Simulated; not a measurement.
# Li2PbAuF8: a short molecular-dynamics run

Aim: set Li2PbAuF8 (a defect cell, 12 atoms, not relaxed) in motion for 20 steps of 1 fs under a Langevin thermostat and barostat at 100 K and 0 GPa, and see how temperature, energy and positions respond.

Method: DFT PBEsol, plane waves, PAW, scalar-relativistic, no spin polarisation.

## 1. The system as given

The cell holds 12 atoms (AuF8Li2Pb): a = 5.699 Å, b = 6.421 Å, c = 5.555 Å, α = 67.38°, β = 89.61°, γ = 115.62°.

As a file:

```xyz
12
Lattice="0.0355 5.6989 -0.0043 5.7723 -2.8127 0.0290 2.4110 0.0194 -5.0041" Properties=species:S:1:pos:R:3 pbc="T T T"
F     3.3045    0.6058   -4.1555
F     6.1238    3.2593   -3.4234
F     4.8788    2.4737   -0.8609
F     2.1365   -0.5847   -1.5764
Li    1.8005    0.1020   -3.7076
Li    0.6251    0.0846   -1.2343
F     5.9440    0.3262   -2.8100
F     3.4687    3.1247   -4.8360
F     2.4372    2.6419   -2.2049
F     4.7253   -0.2665   -0.2274
Au    4.0206    1.3492   -2.4875
Pb    5.2024   -1.3386   -4.9340
```

## 2. Molecular dynamics

input.yaml

```yaml
crystal:
  lattice:
    - [0.03552, 5.698944, -0.004316]
    - [5.772253, -2.8127, 0.028967]
    - [2.410979, 0.019364, -5.00408]
  atoms:
    - { symbol: F, position: [0.213954, 0.22385, 0.831529] }
    - { symbol: F, position: [0.948522, 0.767805, 0.687741] }
    - { symbol: F, position: [0.811917, 0.766801, 0.175771] }
    - { symbol: F, position: [0.013747, 0.2379, 0.316384] }
    - { symbol: Li, position: [0.016537, 0.002352, 0.740906] }
    - { symbol: Li, position: [0.016553, 0.005163, 0.24668] }
    - { symbol: F, position: [0.445573, 0.790702, 0.565744] }
    - { symbol: F, position: [0.640306, 0.193094, 0.966975] }
    - { symbol: F, position: [0.577701, 0.234275, 0.441482] }
    - { symbol: F, position: [0.345798, 0.795719, 0.049752] }
    - { symbol: Au, position: [0.474409, 0.484992, 0.499494] }
    - { symbol: Pb, position: [0.002734, 0.488256, 0.98881] }
kpoints:
  mp_grid: { grid: [3, 3, 3] }
magnetization:
  spin_polarized: false
scf:
  occupations: { method: fermi_dirac, width: 0.05 }
hamiltonian:
  pseudopotentials: { kind: paw }
  xc: pbesol
basis:
  ecutwfc: 420
md:
  timestep: 1.0
  n_steps: 20
  ensemble: npt_langevin
  temperature: 100.0
  initial_velocities: maxwell_boltzmann
  seed: 430007
  pressure: 0.0
```

Started as:

```
$ dft run input.yaml --threads 2 --pin off --max-ram 2560MiB --backend cpu --events-out ev --progress --plain --runs-dir out
```

The program printed, cut to the lines that bear on the results:

```text
Warning: md: disabling space-group detection — thermal motion breaks the input geometry's symmetry, so no spatial operation reduces the k-mesh or symmetrises the density; time reversal is kept, so that k and −k are solved as one point where they differ and the mesh holds both, and exact [...]
Warning: RAYON_NUM_THREADS=2 ignored (pool sized by the plan → 2); use --threads N
[...]
Pseudopotentials: kind: paw
Pseudopotential: F, paw, valence charge 7, recommended cutoff 420 eV (normal), F.paw
Pseudopotential: Li, paw, valence charge 3, recommended cutoff 420 eV (normal), Li.paw
Pseudopotential: Au, paw, valence charge 19, recommended cutoff 420 eV (normal), Au.paw
Pseudopotential: Pb, paw, valence charge 14, recommended cutoff 420 eV (normal), Pb.paw
Functional definition: PBEsol
[...]
Crystal: 12 atoms, lattice volume = 165.481 Å³
Basis set: ecut = 420 eV (smoothed over ±3.0 %; plane waves to 437.0 eV, density to 1747.9 eV), 3449 PW (Γ), exchange–correlation on 80×90×80 points (8 copies of the dense FFT grid, shifted against one another)
Bands: 60, of which v1, the nominal top of the filled ones, is band 48 counted from 1 (47 counted from 0)
Symmetry: 1 space group operations
k-points: 14 of 27 (time reversal used)
[...]
SCF iter   1: F=—  HF=-31568.523338 eV  |F-HF|=—  |Δ(HF+E_count)|=         —  Δρ=1.69e-2  dr2=3.46e-1  ethr=1.77e-3  ⟨swp⟩=6.4  Hψ=3379  notcnv=0  defer=35
[...]
md step     0: t =     0.00 fs  T =    91.7 K  F+E_penalty+E_count = -31568.44808251 eV  E_kin = 0.142186 eV  conserved = -31568.34992124 eV  P_inst = 3.8385 GPa  V = 165.4811 Å³  selection 1  (13 SCF iters)
Crystal: 12 atoms, lattice volume = 165.511 Å³
[...]
SCF iter   9: F=-31568.470348 eV  HF=-31568.470348 eV  |F-HF|=5.73e-9  |Δ(HF+E_count)|=   1.96e-9  Δρ=2.76e-6  dr2=1.04e-8  ethr=1.26e-11  ⟨swp⟩=4.4  Hψ=2719  notcnv=0
[...]
```

## 3. The output, continued

Output, continued, cut to the lines that bear on the results:

```text
md step     1: t =     1.00 fs  T =   104.8 K  F+E_penalty+E_count = -31568.47034821 eV  E_kin = 0.162618 eV  conserved = -31568.34993280 eV  P_inst = 3.7988 GPa  V = 165.5108 Å³  selection 1  (9 SCF iters)
[...]
md step     6: t =     6.00 fs  T =   440.0 K  F+E_penalty+E_count = -31569.01453125 eV  E_kin = 0.682563 eV  conserved = -31568.35119866 eV  P_inst = 2.6401 GPa  V = 166.6606 Å³  selection 1  (6 SCF iters)
[...]
md step    11: t =    11.00 fs  T =   870.2 K  F+E_penalty+E_count = -31569.86862442 eV  E_kin = 1.349756 eV  conserved = -31568.35189325 eV  P_inst = 0.5381 GPa  V = 169.3021 Å³  selection 1  (6 SCF iters)
[...]
md step    16: t =    16.00 fs  T =  1245.3 K  F+E_penalty+E_count = -31570.64579035 eV  E_kin = 1.931658 eV  conserved = -31568.35221274 eV  P_inst = -1.0029 GPa  V = 172.6663 Å³  selection 1  (6 SCF iters)
[...]
  atom   4  F     -0.05665772     0.23291045    -0.04497224
  atom   5  Li    -0.39951147    -0.74681727     0.34110072
  atom   6  Li    -0.02134694     0.41228403    -0.40252708
  atom   7  F     -1.26027887     0.24384174    -0.11175043
  atom   8  F     -0.14921879     0.24979135     0.13492682
[...]
--- Stress (GPa, compression-positive) ---
       -0.787825       0.988189       0.140097
        0.988173      -2.893244      -3.714692
        0.140093      -3.714698      -3.903136
  P = ⅓ Tr σ = -2.5281 GPa (-25.281 kbar)
--- MD trajectory: 20 steps, t = 0.0 → 20.0 fs ---
  final state: T = 1464.3 K   F+E_penalty+E_count = -31571.09934488 eV   E_kin = 2.271353 eV
  conserved energy: peak-to-peak 2.651e-3 eV (2.209e-4 eV/atom) over 20.0 fs
  cell: V = 174.9990 Å³ at the end; means of 21 rows, the approach among them: V = 169.2927 Å³, P_inst = 1.1263 GPa
  mean static stress (GPa): xx 1.4287  yy -2.1555  zz 1.8733  yz -5.4455  xz 0.8473  xy -0.5014
  the result is of one more SCF, on plane waves selected at the last cell: its energy does not rank with the rows'
```

Wall time 3.1 min (2 threads of Arm Neoverse V1, shared host); peak memory 0.57 GiB.

## 4. Frames and traces

One step in 2; energies are changes from step 0; msd is the mean square displacement from the start, the centre of mass held:

```csv
time (fs),T (K),potential energy change (meV/atom),conserved energy change (meV/atom),volume (Å³/atom),pressure (GPa),msd Li (Å²),msd F (Å²),msd Au (Å²),msd Pb (Å²)
0.0,92,0.0,0.00,13.79,3.8,0.000,0.000,0.000,0.000
2.0,136,-6.5,-0.01,13.80,3.7,0.000,0.000,0.000,0.000
4.0,256,-23.3,-0.05,13.83,3.3,0.001,0.000,0.000,0.000
6.0,440,-47.2,-0.11,13.89,2.6,0.002,0.001,0.000,0.000
8.0,611,-75.3,-0.14,13.97,1.8,0.005,0.003,0.000,0.000
10.0,781,-104.2,-0.16,14.06,0.9,0.012,0.005,0.000,0.000
12.0,949,-132.3,-0.17,14.16,0.2,0.022,0.008,0.000,0.000
14.0,1101,-159.1,-0.18,14.27,-0.5,0.035,0.013,0.000,0.000
16.0,1245,-183.1,-0.19,14.39,-1.0,0.054,0.020,0.001,0.000
18.0,1374,-204.1,-0.20,14.49,-1.2,0.078,0.029,0.001,0.000
20.0,1464,-220.9,-0.22,14.58,-1.1,0.108,0.039,0.001,0.000
```

time (fs), T (K) and a bar:
```
      0.0         92 
      1.0        105 
      2.0        136 #
      3.0        190 ##
      4.0        256 ####
      5.0        337 #####
      6.0        440 ########
      7.0        524 #########
      8.0        611 ###########
      9.0        700 #############
     10.0        781 ###############
     11.0        870 #################
     12.0        949 ###################
     13.0       1041 #####################
     14.0       1101 ######################
     15.0       1188 ########################
     16.0       1245 #########################
     17.0       1329 ###########################
     18.0       1374 ############################
     19.0       1407 #############################
     20.0       1464 ##############################
```

## 5. Positions and forces

Positions (Å) and forces (eV/Å):

```xyz
12
Lattice="0.036 5.700 -0.004 5.774 -2.813 0.029 2.412 0.019 -5.005" Properties=species:S:1:pos:R:3:forces:R:3 pbc="T T T" time_fs=2.0 T=136 dE=-0.0776
F     3.304    0.604   -4.157    0.991   -0.650   -1.113
F     6.125    3.248   -3.420   -1.718   -0.503    1.823
F     4.873    2.467   -0.863   -1.326   -0.618   -0.401
F     2.143   -0.580   -1.578   -0.912    1.926   -3.933
Li    1.803    0.095   -3.712    1.283   -1.419   -0.246
Li    0.625    0.085   -1.241   -0.464    1.079   -0.368
F     5.937    0.323   -2.810   -2.441    0.601   -0.218
F     3.465    3.134   -4.838    1.066    1.069    0.155
F     2.442    2.644   -2.201    1.132   -1.230    0.117
F     4.732   -0.266   -0.229   -1.485   -1.081   -0.054
Au    4.022    1.351   -2.488    2.301    1.734    1.654
Pb    5.203   -1.339   -4.936    1.571   -0.908    2.583
12
Lattice="0.036 5.708 -0.004 5.782 -2.817 0.029 2.415 0.019 -5.012" Properties=species:S:1:pos:R:3:forces:R:3 pbc="T T T" time_fs=5.0 T=337 dE=-0.4138
F     3.309    0.602   -4.167    1.096   -0.509   -0.967
F     6.126    3.232   -3.414   -1.317   -0.455    1.595
F     4.864    2.456   -0.871   -1.118   -0.558   -0.403
F     2.149   -0.567   -1.596   -0.785    1.738   -3.489
Li    1.823    0.069   -3.725    0.709   -1.386   -0.119
Li    0.622    0.097   -1.255   -0.513    1.007   -0.375
F     5.924    0.320   -2.814   -2.399    0.602   -0.214
F     3.469    3.154   -4.844    0.955    1.001    0.145
F     2.455    2.645   -2.195    1.109   -1.219    0.086
F     4.742   -0.270   -0.233   -1.433   -1.072   -0.020
Au    4.030    1.355   -2.491    2.174    1.634    1.468
Pb    5.211   -1.340   -4.942    1.522   -0.782    2.294
12
Lattice="0.036 5.723 -0.004 5.797 -2.825 0.029 2.421 0.019 -5.025" Properties=species:S:1:pos:R:3:forces:R:3 pbc="T T T" time_fs=8.0 T=611 dE=-0.9037
F     3.322    0.597   -4.186    1.216   -0.305   -0.724
F     6.130    3.218   -3.407   -0.795   -0.374    1.263
F     4.858    2.446   -0.881   -0.880   -0.491   -0.400
F     2.153   -0.546   -1.633   -0.559    1.384   -2.691
Li    1.855    0.028   -3.744   -0.014   -1.344    0.068
Li    0.616    0.122   -1.276   -0.511    0.909   -0.388
F     5.910    0.320   -2.822   -2.340    0.601   -0.202
F     3.484    3.184   -4.857    0.775    0.886    0.135
F     2.476    2.644   -2.189    1.074   -1.194    0.043
F     4.753   -0.281   -0.239   -1.327   -1.029    0.016
Au    4.044    1.363   -2.496    1.982    1.467    1.178
Pb    5.225   -1.343   -4.954    1.378   -0.510    1.704
12
Lattice="0.036 5.735 -0.004 5.809 -2.831 0.029 2.426 0.019 -5.036" Properties=species:S:1:pos:R:3:forces:R:3 pbc="T T T" time_fs=10.0 T=781 dE=-1.2506
F     3.335    0.594   -4.203    1.244   -0.172   -0.523
F     6.134    3.211   -3.400   -0.503   -0.298    1.027
F     4.856    2.437   -0.890   -0.725   -0.440   -0.380
F     2.156   -0.529   -1.664   -0.426    1.134   -2.109
Li    1.877   -0.007   -3.760   -0.389   -1.305    0.187
Li    0.607    0.146   -1.291   -0.447    0.829   -0.407
F     5.899    0.323   -2.829   -2.282    0.596   -0.186
F     3.496    3.206   -4.868    0.644    0.798    0.130
F     2.492    2.642   -2.185    1.042   -1.166    0.013
F     4.759   -0.291   -0.242   -1.234   -0.988    0.033
Au    4.055    1.369   -2.501    1.823    1.321    0.938
Pb    5.237   -1.346   -4.963    1.252   -0.308    1.275
12
Lattice="0.036 5.750 -0.004 5.823 -2.838 0.029 2.432 0.020 -5.048" Properties=species:S:1:pos:R:3:forces:R:3 pbc="T T T" time_fs=12.0 T=949 dE=-1.5875
F     3.350    0.591   -4.221    1.199   -0.067   -0.295
F     6.140    3.203   -3.393   -0.285   -0.205    0.793
F     4.853    2.428   -0.898   -0.571   -0.385   -0.354
F     2.159   -0.511   -1.697   -0.321    0.904   -1.573
Li    1.897   -0.047   -3.775   -0.615   -1.245    0.280
Li    0.596    0.174   -1.308   -0.365    0.744   -0.424
F     5.884    0.327   -2.837   -2.196    0.581   -0.166
F     3.509    3.229   -4.880    0.509    0.705    0.128
F     2.511    2.638   -2.181    0.996   -1.129   -0.020
F     4.764   -0.302   -0.245   -1.132   -0.938    0.043
Au    4.068    1.376   -2.505    1.643    1.168    0.688
Pb    5.250   -1.349   -4.975    1.137   -0.134    0.900
12
Lattice="0.036 5.773 -0.004 5.847 -2.849 0.029 2.442 0.020 -5.069" Properties=species:S:1:pos:R:3:forces:R:3 pbc="T T T" time_fs=15.0 T=1188 dE=-2.0578
F     3.378    0.589   -4.251    0.987    0.018    0.089
F     6.152    3.193   -3.379   -0.116   -0.045    0.469
F     4.850    2.414   -0.913   -0.353   -0.312   -0.307
F     2.165   -0.481   -1.752   -0.206    0.607   -0.883
Li    1.919   -0.116   -3.791   -0.638   -1.092    0.347
Li    0.575    0.223   -1.338   -0.221    0.610   -0.437
F     5.854    0.337   -2.848   -1.985    0.525   -0.136
F     3.532    3.266   -4.899    0.292    0.551    0.126
F     2.545    2.631   -2.177    0.895   -1.057   -0.075
F     4.770   -0.321   -0.251   -0.951   -0.840    0.049
Au    4.089    1.387   -2.513    1.314    0.951    0.309
Pb    5.273   -1.354   -4.993    0.982    0.082    0.447
12
Lattice="0.036 5.794 -0.004 5.868 -2.860 0.029 2.451 0.020 -5.088" Properties=species:S:1:pos:R:3:forces:R:3 pbc="T T T" time_fs=18.0 T=1374 dE=-2.4495
F     3.411    0.585   -4.278    0.720    0.055    0.460
F     6.162    3.181   -3.362   -0.037    0.100    0.184
F     4.842    2.400   -0.930   -0.131   -0.228   -0.214
F     2.168   -0.449   -1.810   -0.113    0.367   -0.338
Li    1.934   -0.196   -3.798   -0.513   -0.891    0.363
Li    0.551    0.276   -1.370   -0.089    0.488   -0.430
F     5.815    0.349   -2.858   -1.625    0.400   -0.110
F     3.556    3.302   -4.916    0.034    0.372    0.131
F     2.581    2.622   -2.175    0.737   -0.945   -0.125
F     4.771   -0.346   -0.257   -0.727   -0.714    0.035
Au    4.110    1.398   -2.520    0.882    0.746   -0.086
Pb    5.294   -1.360   -5.010    0.860    0.251    0.129
12
Lattice="0.036 5.806 -0.004 5.881 -2.866 0.030 2.456 0.020 -5.098" Properties=species:S:1:pos:R:3:forces:R:3 pbc="T T T" time_fs=20.0 T=1464 dE=-2.6513
F     3.433    0.583   -4.294    0.549    0.064    0.677
F     6.165    3.174   -3.350   -0.014    0.182    0.015
F     4.835    2.390   -0.941    0.033   -0.158   -0.118
F     2.170   -0.427   -1.848   -0.057    0.233   -0.045
Li    1.939   -0.254   -3.799   -0.400   -0.747    0.341
Li    0.536    0.314   -1.393   -0.021    0.412   -0.403
F     5.785    0.358   -2.863   -1.260    0.244   -0.112
F     3.571    3.326   -4.924   -0.149    0.250    0.135
F     2.606    2.614   -2.173    0.563   -0.818   -0.147
F     4.769   -0.363   -0.261   -0.556   -0.620    0.018
Au    4.122    1.405   -2.525    0.523    0.623   -0.347
Pb    5.307   -1.362   -5.020    0.790    0.335   -0.015
```

## 6. Summary of results

```
                              quantity                                     value
                                length                          20 steps of 1 fs
      temperature, first and last step                             92 and 1464 K
              temperature, second half           mean 1159 K, from 781 to 1464 K
         potential energy, second half              -168 meV/atom from the start
largest change of the conserved energy                             0.22 meV/atom
           volume, first and last step                   13.79 and 14.58 Å³/atom
 mean square displacement, second half  Li 0.050, F 0.019, Au 0.001, Pb 0.000 Å²
```

Against a set 100 K the second half averages 1159 K, going from 781 to 1464 K over that half. The conserved energy strays from its start by at most 0.22 meV/atom, 0.2 % of the mean kinetic energy, which is good for a step of 1 fs. No atom gets farther than 0.37 Å from its start, with the drift of the whole removed, against a typical distance of 1.8 Å between sites at the start. The volume changes by +5.8 % from first to last step, and is still moving at the end, so it is no equilibrium value. A run of 20 fs with 12 atoms shows the motion but fixes no equilibrium value.
